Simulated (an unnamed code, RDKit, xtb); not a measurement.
# C2H9NOSi2: which of the isomers drawn lies lowest?

A sample of isomers of C2H9NOSi2 is drawn. Aim: find which of them has the lowest free energy at 298.15 K, then its properties. The sample is small against all isomers, and the most stable one of this formula need not be in it.

Plan: many cheap relaxations first (GFN2-xTB), then density-functional screening, relaxation at r2SCAN-D4/def2-SVP, vibrations (at GFN2-xTB) and a final energy. The numbers are computed, not measured.

## Step 1: Possible bonding patterns

Isomers were taken from a list of plausible structures; this is a sample, not all of them. That gives 14 candidates.

| label | SMILES | spin |
| --- | --- | --- |
| c001 | N[Si@H](C=O)C[SiH3] | singlet |
| c177 | C/N=C\[SiH2]O[SiH3] | singlet |
| c201 | C[SiH2][SiH2]NC=O | singlet |
| c270 | N[SiH2]O/C=C/[SiH3] | singlet |
| c346 | O=CN[SiH2]C[SiH3] | singlet |
| c351 | C=CN([SiH3])[SiH2]O | singlet |
| c503 | [SiH3]O[Si@@H]1CCN1 | singlet |
| c533 | NC(=O)C([SiH3])[SiH3] | singlet |
| c584 | CN([SiH3])[SiH2]C=O | singlet |
| c680 | CC(=O)[Si@H](N)[SiH3] | singlet |
| c733 | O=CN([SiH3])C[SiH3] | singlet |
| c742 | CC(=O)N([SiH3])[SiH3] | singlet |
| c757 | C=C[Si@H](N)[SiH2]O | singlet |
| c856 | O[Si@@H]1CN[SiH2]C1 | singlet |

Candidates are built by distance geometry, with a force field where one applies, in up to four conformers (letters a to d).

## Step 2: First filter: tight binding

All 42 starts are relaxed the same way. One of them, c351b (taken from a list of plausible isomers, embedded by distance geometry and MMFF94), in full:

Contents of start.xyz:

```xyz
15
c351b
C      1.243454    -0.319963    -0.034002
C     -0.012687    -0.892378    -0.248100
N     -1.004802    -0.513715    -1.112583
O     -2.113486    -2.943288    -1.188900
Si    -1.191010     0.974227    -1.908628
Si    -2.535373    -1.342252    -1.263744
H      1.923529    -0.741056     0.724276
H      1.531703     0.523837    -0.501754
H     -0.221697    -1.779838     0.315817
H     -2.282517     1.787166    -1.387363
H      0.068167     1.740326    -1.879206
H     -1.500443     0.645259    -3.394367
H     -3.363756    -0.960463    -0.101613
H     -3.180628    -1.049242    -2.577964
H     -1.262189    -3.097005    -1.630761
```

Command:

```bash
$ xtb start.xyz --gfn 2 --opt
```

Log, shortened:

```text
* xtb version 6.7.1
[...]
          :  # basis functions                  45          :
[...]
          :  # electrons                        36          :
[...]
          :  Hamiltonian                  GFN2-xTB          :
[...]
          :  net charge                          0          :
          :  unpaired electrons                  0          :
[...]
   *** convergence criteria satisfied after 13 iterations ***
[...]
   *** GEOMETRY OPTIMIZATION CONVERGED AFTER 39 ITERATIONS ***
[...]
   *** convergence criteria satisfied after 3 iterations ***
[...]
         ::                     SUMMARY                     ::
         :::::::::::::::::::::::::::::::::::::::::::::::::::::
         :: total energy             -19.394109991727 Eh    ::
         :: gradient norm              0.000788767586 Eh/a0 ::
         :: HOMO-LUMO gap              4.487771314846 eV    ::
         ::.................................................::
         :: SCC energy               -19.623043831547 Eh    ::
         :: -> isotropic ES            0.062046099532 Eh    ::
         :: -> anisotropic ES          0.005821718443 Eh    ::
         :: -> anisotropic XC          0.005284063472 Eh    ::
         :: -> dispersion             -0.011824787924 Eh    ::
         :: repulsion energy           0.228933839820 Eh    ::
         :: add. restraining           0.000000000000 Eh    ::
         :: total charge              -0.000000000000 e     ::
         :::::::::::::::::::::::::::::::::::::::::::::::::::::
[...]
        18        2.0000           -0.3519193              -9.5762 (HOMO)
        19                         -0.1869967              -5.0884 (LUMO)
[...]
          | TOTAL ENERGY              -19.394109991727 Eh   |
          | GRADIENT NORM               0.000788767586 Eh/α |
          | HOMO-LUMO GAP               4.487771314846 eV   |
           -------------------------------------------------
[...]
```

## Step 3: What the search left

42 of the 42 relaxations converged; 1 ended on a minimum already found. 41 distinct structures remain, the lowest 22 here:

| label | start | SMILES after | spin | energy (kcal/mol) |
| --- | --- | --- | --- | --- |
| c503d | drawn | [SiH3]O[Si@@H]1CCN1 | singlet | 0.0 |
| c503b | drawn | [SiH3]O[Si@@H]1CCN1 | singlet | 0.0 |
| c503c | drawn | [SiH3]O[Si@@H]1CCN1 | singlet | 0.4 |
| c742a | drawn | CC(=O)N([SiH3])[SiH3] | singlet | 17.8 |
| c351b | drawn | C=CN([SiH3])[SiH2]O | singlet | 18.2 |
| c177c | drawn | C/N=C\[SiH2]O[SiH3] | singlet | 18.4 |
| c351a | drawn | C=CN([SiH3])[SiH2]O | singlet | 18.7 |
| c177b | drawn | C/N=C\[SiH2]O[SiH3] | singlet | 19.8 |
| c177a | drawn | C/N=C\[SiH2]O[SiH3] | singlet | 19.8 |
| c856b | drawn | O[Si@@H]1CN[SiH2]C1 | singlet | 33.4 |
| c856a | drawn | O[Si@@H]1CN[SiH2]C1 | singlet | 33.7 |
| c270c | drawn | N[SiH2]O/C=C/[SiH3] | singlet | 41.3 |
| c270b | drawn | N[SiH2]O/C=C/[SiH3] | singlet | 41.4 |
| c270d | drawn | N[SiH2]O/C=C/[SiH3] | singlet | 42.4 |
| c270a | drawn | N[SiH2]O/C=C/[SiH3] | singlet | 43.6 |
| c733b | drawn | O=CN([SiH3])C[SiH3] | singlet | 44.5 |
| c733a | drawn | O=CN([SiH3])C[SiH3] | singlet | 46.6 |
| c346d | drawn | O=CN[SiH2]C[SiH3] | singlet | 53.8 |
| c346b | drawn | O=CN[SiH2]C[SiH3] | singlet | 54.1 |
| c346c | drawn | O=CN[SiH2]C[SiH3] | singlet | 54.1 |
| c346a | drawn | O=CN[SiH2]C[SiH3] | singlet | 54.7 |
| c201c | drawn | C[SiH2][SiH2]NC=O | singlet | 56.5 |

## Step 4: Second filter: single points

A choice of the minima (the low ones first, few conformers of a pattern, up to a cap) and the lowest that fell apart get a single point at r2SCAN-D4/def2-SVP on the tight-binding geometry, and one at HF/STO-3G for comparison. The lowest singlets are also tried as triplets at the same geometry (label ending in t). Within 30 kcal/mol but not screened, among others: c503c, c177a. The first, c503d:

Contents of input.yaml:

```yaml
crystal:
  periodic: [false, false, false]
  atoms:
    - {symbol: C, position_ang: [1.315763, -2.076810, -0.626477]}
    - {symbol: C, position_ang: [0.871004, -2.174429, -2.090335]}
    - {symbol: "N", position_ang: [-0.542833, -1.901498, -1.860103]}
    - {symbol: O, position_ang: [-1.198602, -0.817120, 0.666183]}
    - {symbol: Si, position_ang: [-1.452796, 0.742258, 1.029609]}
    - {symbol: Si, position_ang: [-0.531829, -2.042858, -0.150356]}
    - {symbol: H, position_ang: [-0.344613, 1.173839, 1.881390]}
    - {symbol: H, position_ang: [-1.515607, 1.532965, -0.197780]}
    - {symbol: H, position_ang: [-2.728623, 0.725775, 1.740791]}
    - {symbol: H, position_ang: [-1.100347, -3.208054, 0.519959]}
    - {symbol: H, position_ang: [1.883176, -1.173751, -0.422994]}
    - {symbol: H, position_ang: [1.897050, -2.929347, -0.292417]}
    - {symbol: H, position_ang: [1.041036, -3.171589, -2.509930]}
    - {symbol: H, position_ang: [1.322473, -1.433607, -2.756504]}
    - {symbol: H, position_ang: [-1.214308, -2.039464, -2.597916]}
basis:
  gaussian:
    orbitals: def2-SVP
hamiltonian:
  xc: {name: r2SCAN}
  dispersion: d4
scf:
  lower_state_search: "off"
```

Command:

```bash
$ dft run input.yaml --threads 4 --pin off --max-ram 7830MiB --events-out events.jsonl --progress --plain --runs-dir runs
```

Log, shortened:

```text
Warning: RAYON_NUM_THREADS=4 ignored (pool sized by the plan → 4); use --threads N
Functional definition: r2SCAN
  name "r2SCAN"
[...]
1545 factors; their error is unknown
[...]
mean field -21501.00795397 eV, -790.1474684016 hartree, gradient 4.5e-6 eV, S^2 0.000000; 0 other end points of the search recorded, 0 dependent functions left out
reference -21501.00796692 eV, -790.1474688778 hartree; 32, 32 occupied and 105, 105 virtual orbitals, 1545 factors
Total energy: -21501.10184914 eV, -790.1509189857 hartree
Checks for a lower state left out: stability, starts, cluster_reference, orbital_swaps, neighbouring_geometries, increment
```

It took 1.9 s on 4 threads of Arm Neoverse V1, shared host; peak memory 0.18 GiB.

Relative energies in kcal/mol, each column from its lowest structure that stays in one piece:

| label | SMILES | spin | GFN2-xTB | HF/STO-3G | r2SCAN-D4/def2-SVP |
| --- | --- | --- | --- | --- | --- |
| c503d | [SiH3]O[Si@@H]1CCN1 | singlet | 0.0 | 0.0 | 0.0 |
| c503b | [SiH3]O[Si@@H]1CCN1 | singlet | 0.0 | 0.5 | 0.0 |
| c351b | C=CN([SiH3])[SiH2]O | singlet | 18.2 | 28.6 | 16.5 |
| c351a | C=CN([SiH3])[SiH2]O | singlet | 18.7 | 28.9 | 17.5 |
| c742a | CC(=O)N([SiH3])[SiH3] | singlet | 17.8 | 15.6 | 19.3 |
| c177c | C/N=C\[SiH2]O[SiH3] | singlet | 18.4 | 37.7 | 29.6 |
| c177b | C/N=C\[SiH2]O[SiH3] | singlet | 19.8 | 38.3 | 29.7 |
| c351bt | C=CN([SiH3])[SiH2]O | triplet | – | – | 109.0 |
| c503dt | [SiH3]O[Si@@H]1CCN1 | triplet | – | – | 139.5 |

[end of part 1 of 3]
